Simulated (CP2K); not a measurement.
# PM3 run of C3H5AlS (SMILES C=[C]1[S][Al]1[CH3])

Aim: the energy difference between two shapes of C3H5AlS at PM3, from 2 runs. 

The results are computed with CP2K 2026.2.

### 1 The molecule

C3H5AlS: 10 atoms, total charge 0, spin state singlet. SMILES: `C=[C]1[S][Al]1[CH3]`. The shape comes from GFN2-xTB, which is rough for such elements, and wasn't checked as a minimum.

Bond lengths: C1–C2 1.321 Å, C2–Al4 1.939 Å, S3–Al4 2.176 Å, Al4–C5 1.981 Å, C1–H6 1.080 Å, C1–H7 1.081 Å, C5–H8 1.095 Å, C5–H9 1.097 Å, C5–H10 1.096 Å. Some angles: C1–C2–Al4 172.3°, C2–Al4–S3 56.2°, C2–Al4–C5 152.8°, S3–Al4–C5 151.0°, C2–C1–H6 120.2°, C2–C1–H7 123.3°, Al4–C5–H8 111.1°, Al4–C5–H9 111.3°, Al4–C5–H10 111.4°, H6–C1–H7 116.5°. A long bond or contact: C2–S3 1.949 Å.

### 2 Energy and gradient at PM3

Input file run.inp:

```
&GLOBAL
 PROJECT run
 RUN_TYPE ENERGY_FORCE
 PRINT_LEVEL MEDIUM
&END GLOBAL

&FORCE_EVAL
 METHOD Quickstep
 &DFT
  &QS
   METHOD PM3
   EPS_DEFAULT 1.0E-10
   &SE
    &COULOMB
     CUTOFF [angstrom] 50
     RC_RANGE [angstrom] 0
    &END COULOMB
    &EXCHANGE
     CUTOFF [angstrom] 50
     RC_RANGE [angstrom] 0
    &END EXCHANGE
   &END SE
  &END QS
  &POISSON
   PERIODIC NONE
   POISSON_SOLVER ANALYTIC
  &END POISSON
  &SCF
   SCF_GUESS ATOMIC
   EPS_SCF 1.0E-07
   MAX_SCF 100
   ADDED_MOS 4
   &DIAGONALIZATION
    ALGORITHM STANDARD
   &END DIAGONALIZATION
   &MIXING
    METHOD DIRECT_P_MIXING
    ALPHA 0.4
   &END MIXING
  &END SCF
  &PRINT
   &MOMENTS
    PERIODIC F
    REFERENCE COM
    MAX_MOMENT 1
   &END MOMENTS
   &MO ON
    ENERGIES T
    OCCUPATION_NUMBERS T
    NDIGITS 6
    &EACH
     QS_SCF 0
    &END EACH
    ADD_LAST NUMERIC
   &END MO
   &HIRSHFELD OFF
   &END HIRSHFELD
  &END PRINT
 &END DFT
 &SUBSYS
  &CELL
   ABC 10.6 12.9 13.6
   PERIODIC NONE
  &END CELL
  &COORD
   UNIT bohr
   C     -1.2757730    -2.5380345    -4.1491772
   C     -0.5069001    -1.6851066    -1.9326985
   S      0.9390805    -4.0239828     0.5189566
   Al     0.4803117     0.0116596     1.1615202
   C      0.8433470     3.0440275     3.3269573
   H     -2.0814955    -1.2575938    -5.5186617
   H     -1.1455898    -4.5007985    -4.7026402
   H      0.3246361     4.7607114     2.2958283
   H     -0.3682887     2.9219512     5.0037113
   H      2.7906720     3.2671664     3.9962038
  &END COORD
  &TOPOLOGY
   &CENTER_COORDINATES
   &END CENTER_COORDINATES
  &END TOPOLOGY
 &END SUBSYS
 &PRINT
  &FORCES ON
  &END FORCES
 &END PRINT
&END FORCE_EVAL
```

Started as:

```bash
$ OMP_NUM_THREADS=1 cp2k.psmp -i run.inp > run.out 2>&1
```

The program printed:

```text
CP2K| version string:                                       CP2K version 2026.2
[...]
 GLOBAL| Method name                                                        CP2K
[...]
 GLOBAL| Run type                                                   ENERGY_FORCE
[...]
                             - Atoms:                                         10
[...]
                             - Spherical basis functions:                     25
[...]
 Number of electrons:                                                         26
[...]
     1 P_Mix/Diag. 0.40E+00    0.0     0.80129235       -18.3260990128 -1.83E+01
[...]
    23 DIIS/Diag.  0.97E-07    0.0     0.00000007       -24.4878843455  2.84E-14
  *** SCF run converged in    23 steps ***
  Core-core repulsion energy [eV]:                           1380.57277342160683
  Core Hamiltonian energy [eV]:                             -1002.19431480225455
  Two-electron integral energy [eV]:                        -2089.45535876210670
  Electronic energy [eV]:                                   -2046.92199418330802
  Total energy [eV]:                                         -666.34922076170130
  Atomic reference energy [eV]:                               669.22950262562370
  Heat of formation [kcal/mol]:                                66.42088295484766
[...]
 SE_DIPOLE| Moment [Debye]          0.34466613      -1.79249295       0.03302080
 SE_DIPOLE| Derivative [a.u.]       0.00000000       0.00000000       0.00000000
 ENERGY| Total FORCE_EVAL ( QS ) energy [hartree]            -24.487884345549432
 FORCES| Atomic forces [hartree/bohr]
 FORCES|   Atom     x               y               z               |f|
 FORCES|      1  2.21167006E-03  1.80100157E-02  1.30111442E-02   2.23280546E-02
 FORCES|      2  2.09303202E-02 -3.69094714E-02  3.41043027E-02   5.44379541E-02
 FORCES|      3 -1.39559923E-02  2.36966364E-02 -2.32356115E-02   3.60026935E-02
 FORCES|      4 -1.84583039E-03  1.75643564E-02  3.40001358E-03   1.79853774E-02
 FORCES|      5 -2.87491715E-03 -7.51612858E-03 -1.03015885E-02   1.30721101E-02
 FORCES|      6 -2.34210705E-03  1.16235423E-03 -5.15959355E-03   5.78428374E-03
 FORCES|      7 -8.39664449E-04 -3.44346740E-03 -3.32394534E-03   4.85912716E-03
 FORCES|      8  7.04341418E-04 -4.69784125E-03  6.48761866E-04   4.79444482E-03
 FORCES|      9  1.09271021E-03 -3.66502054E-03 -5.25115524E-03   6.49623141E-03
 FORCES|     10 -3.08053053E-03 -4.20143353E-03 -3.89232824E-03   6.50322467E-03
 FORCES| Sum    -2.15105711E-16  8.32667268E-17  2.77555756E-17
 FORCES| Total atomic force                                       2.32323453E-16
[...]
```

Run time: 0.42 s. Hardware: 1 thread of Arm Neoverse N1, shared host; peak memory 0.14 GiB.

### 3 The distorted shape at the same level

Input file mol.inp:

```
&GLOBAL
 PROJECT mol
 RUN_TYPE ENERGY_FORCE
 PRINT_LEVEL MEDIUM
&END GLOBAL
&FORCE_EVAL
 METHOD Quickstep
 &DFT
  CHARGE 0
  MULTIPLICITY 1
  # Quickstep
  &QS
   METHOD PM3
   EPS_DEFAULT 1.0E-10
   &SE
    &COULOMB
     CUTOFF [angstrom] 50
     RC_RANGE [angstrom] 0
    &END COULOMB
    &EXCHANGE
     CUTOFF [angstrom] 50
     RC_RANGE [angstrom] 0
    &END EXCHANGE
   &END SE
  &END QS
  # no periodic images
  &POISSON
   PERIODIC NONE
   POISSON_SOLVER ANALYTIC
  &END POISSON
  &SCF
   SCF_GUESS ATOMIC
   EPS_SCF 1.0E-07
   MAX_SCF 100
   ADDED_MOS 4
   &DIAGONALIZATION
    ALGORITHM STANDARD
   &END DIAGONALIZATION
   &MIXING
    METHOD DIRECT_P_MIXING
    ALPHA 0.4
   &END MIXING
  &END SCF
  &PRINT
   &MOMENTS
    PERIODIC F
    REFERENCE COM
    MAX_MOMENT 1
   &END MOMENTS
   &MO ON
    ENERGIES T
    OCCUPATION_NUMBERS T
    NDIGITS 6
    &EACH
     QS_SCF 0
    &END EACH
    ADD_LAST NUMERIC
   &END MO
   &HIRSHFELD OFF
   &END HIRSHFELD
  &END PRINT
 &END DFT
 &SUBSYS
  &CELL
   ABC [angstrom] 10.6 12.6 13.4
   PERIODIC NONE
  &END CELL
  &COORD
   UNIT bohr
   C     -1.2922684    -2.5633833    -4.1348115
   C     -0.5907813    -1.6857472    -1.9838836
   S      0.8745898    -3.9896144     0.5273432
   Al     0.3797027     0.0755890     1.0998187
   C      0.7624969     2.9128730     3.2310802
   H     -2.0926052    -1.0875185    -5.3929798
   H     -1.0431534    -4.2271189    -4.6895519
   H      0.2061597     4.5029056     2.3114242
   H     -0.3099699     2.9155262     4.8869792
   H      2.8038660     3.2356325     4.0479710
  &END COORD
  &TOPOLOGY
   &CENTER_COORDINATES
   &END CENTER_COORDINATES
  &END TOPOLOGY
 &END SUBSYS
 &PRINT
  &FORCES ON
  &END FORCES
 &END PRINT
&END FORCE_EVAL
```

Started as:

```bash
$ OMP_NUM_THREADS=1 cp2k.psmp mol.inp > mol.out
```

The program printed:

```text
CP2K| version string:                                       CP2K version 2026.2
[...]
 GLOBAL| Method name                                                        CP2K
[...]
 GLOBAL| Run type                                                   ENERGY_FORCE
[...]
                             - Atoms:                                         10
[...]
                             - Spherical basis functions:                     25
[...]
 Number of electrons:                                                         26
[...]
     1 P_Mix/Diag. 0.40E+00    0.0     0.80190903       -18.1988925027 -1.82E+01
[...]
    23 DIIS/Diag.  0.71E-07    0.0     0.00000006       -24.4556390286 -1.42E-14
  *** SCF run converged in    23 steps ***
  Core-core repulsion energy [eV]:                           1400.41858150844723
  Core Hamiltonian energy [eV]:                             -1004.75769144233425
  Two-electron integral energy [eV]:                        -2122.26534226239755
  Electronic energy [eV]:                                   -2065.89036257353291
  Total energy [eV]:                                         -665.47178106508579
  Atomic reference energy [eV]:                               669.22950262562370
  Heat of formation [kcal/mol]:                                86.65512465141013
[...]
 SE_DIPOLE| Moment [Debye]          0.31102350      -2.16740332       0.04981618
 SE_DIPOLE| Derivative [a.u.]       0.00000000       0.00000000       0.00000000
 ENERGY| Total FORCE_EVAL ( QS ) energy [hartree]            -24.455639028617298
 FORCES| Atomic forces [hartree/bohr]
 FORCES|   Atom     x               y               z               |f|
 FORCES|      1 -3.38364146E-02  1.43776325E-01 -4.06798852E-03   1.47760221E-01
 FORCES|      2  3.90090392E-02 -1.84365271E-02  9.15343445E-02   1.01193611E-01
 FORCES|      3 -1.31309875E-02  2.24377322E-02 -2.36895548E-02   3.51720012E-02
 FORCES|      4 -2.69388965E-04 -3.78714877E-04 -2.27711003E-03   2.32405367E-03
 FORCES|      5  6.38304610E-02 -3.55443010E-02  1.16825657E-02   7.39878870E-02
 FORCES|      6  1.14370519E-03 -1.41571606E-02 -1.11891713E-03   1.42472887E-02
 FORCES|      7  1.34252032E-02 -1.30854091E-01 -4.79217236E-02   1.39998288E-01
 FORCES|      8 -1.11246531E-02  5.65229059E-02 -3.52650883E-02   6.75442318E-02
 FORCES|      9 -2.57434598E-02 -1.24083696E-02  3.49008323E-02   4.51083302E-02
 FORCES|     10 -3.33035047E-02 -1.09577990E-02 -2.37773602E-02   4.23622431E-02
 FORCES| Sum    -8.32667268E-17  4.02455846E-16 -3.05311332E-16
 FORCES| Total atomic force                                       5.11975649E-16
[...]
```

It took 0.42 s on 1 thread of Arm Neoverse N1, shared host; peak memory 0.14 GiB.

### 4 Outcome

At PM3:

| quantity | value |
| --- | --- |
| first shape: total energy | -24.48788 Eh |
| first shape: dipole moment | 1.83 D |
| first shape: HOMO energy | -9.40 eV |
| first shape: LUMO energy | -2.80 eV |
| first shape: HOMO–LUMO gap | 6.60 eV |
| first shape: heat of formation at this unrelaxed shape | 66.4 kcal/mol |
| first shape: largest force on an atom | 2.799 eV/Å |
| distorted shape: total energy | -24.45564 Eh |
| distorted shape: dipole moment | 2.19 D |
| distorted shape: HOMO energy | -9.43 eV |
| distorted shape: LUMO energy | -2.72 eV |
| distorted shape: HOMO–LUMO gap | 6.71 eV |
| distorted shape: heat of formation at this unrelaxed shape | 86.7 kcal/mol |
| distorted shape: largest force on an atom | 7.598 eV/Å |
| energy change with the atoms displaced | 0.877 eV |

What this shows: With the atoms displaced the energy rises by 0.88 eV (20.2 kcal/mol). The first shape isn't relaxed at this level, so the change isn't measured from a minimum. The largest force (first shape) is 2.80 eV/Å: the shape isn't a stationary point for this species at this level.
